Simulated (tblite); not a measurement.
# GFN2-xTB run of CH3AlFN (SMILES F[CH]1[NH][AlH]1)

Wanted: energy and forces of CH3AlFN. The job is set up through an ASE script.

The results are computed with tblite 0.8.0.

28 further runs of the same task are left out: 28 set aside as unsound or not needed.

**1. The system as given**

CH3AlFN has 7 atoms, charge 0, and is taken as a singlet. SMILES: `F[CH]1[NH][AlH]1`. The shape comes from GFN2-xTB, which is rough for such elements, and wasn't checked as a minimum.

Bond lengths: F1–C2 1.390 Å, C2–N3 1.523 Å, C2–Al4 1.954 Å, N3–Al4 1.752 Å, C2–H5 1.096 Å, N3–H6 1.012 Å, Al4–H7 1.532 Å. Some angles: F1–C2–N3 111.8°, F1–C2–Al4 119.6°, N3–C2–Al4 59.0°, C2–N3–Al4 72.9°, C2–Al4–N3 48.1°, F1–C2–H5 104.9°, N3–C2–H5 114.2°, Al4–C2–H5 134.5°, C2–N3–H6 117.2°, Al4–N3–H6 169.4°.

**2. Energy and forces at GFN2-xTB**

Contents of job.py:

```python
# GFN2-xTB energy and gradient with ASE
import json
import numpy as np
from ase import Atoms
from ase.units import Bohr
from tblite.ase import TBLite
from ase.units import Hartree
from ase.units import Debye

molecule = Atoms(["F", "C", "N", "Al", "H", "H", "H"], positions=Bohr * np.array([
    [-3.454760, -0.572549, -0.253507],
    [-1.138144, 0.528878, -0.817080],
    [0.523227, 0.780608, 1.518792],
    [1.957303, -1.454106, -0.460318],
    [-1.611388, 2.331393, -1.720558],
    [-0.096017, 1.936289, 2.911066],
    [3.819779, -3.550493, -1.178433],
]))
start = molecule.get_positions()

molecule.calc = TBLite(method="GFN2-xTB", multiplicity=1, accuracy=0.1, verbosity=0)
print(f"Potential energy: {molecule.get_potential_energy() / Hartree:.6f} Eh")
print(f"Dipole: {np.linalg.norm(molecule.get_dipole_moment()) / Debye:.4f} D")
print("Charges:", np.round(molecule.get_charges(), 4))
print("Forces (eV/angstrom):")
for a, F in zip(molecule, molecule.get_forces()):
    print(f"{a.symbol:<2} {F[0]:11.6f} {F[1]:11.6f} {F[2]:11.6f}")
json.dump(dict(energy=molecule.get_potential_energy(), forces=molecule.get_forces().tolist(), dipole=molecule.get_dipole_moment().tolist(), charges=molecule.get_charges().tolist(),
               symbols=molecule.get_chemical_symbols(), start=start.tolist(), final=molecule.positions.tolist()), open("results.json", "w"))
```

Run with:

```
python job.py
```

Standard output:

```text
Potential energy: -12.326008 Eh
Dipole: 2.9768 D
Charges: [-0.2641  0.0781 -0.3513  0.3794  0.042   0.1584 -0.0425]
Forces (eV/angstrom):
F    -0.004425   -0.006957    0.000814
C     0.013982    0.006181   -0.007113
N     0.003914   -0.007732   -0.009549
Al   -0.005729   -0.009961    0.003108
H    -0.006133    0.003207   -0.000440
H    -0.004081    0.014364    0.016187
H     0.002472    0.000897   -0.003007
```

Run time: 0.18 s. Hardware: 1 thread of Intel Xeon at 2.70GHz, shared host.

**3. Results**

At GFN2-xTB:

| quantity | value |
| --- | --- |
| total energy | -12.32601 Eh |
| dipole moment | 2.98 D |
| largest force on an atom | 0.022 eV/Å |
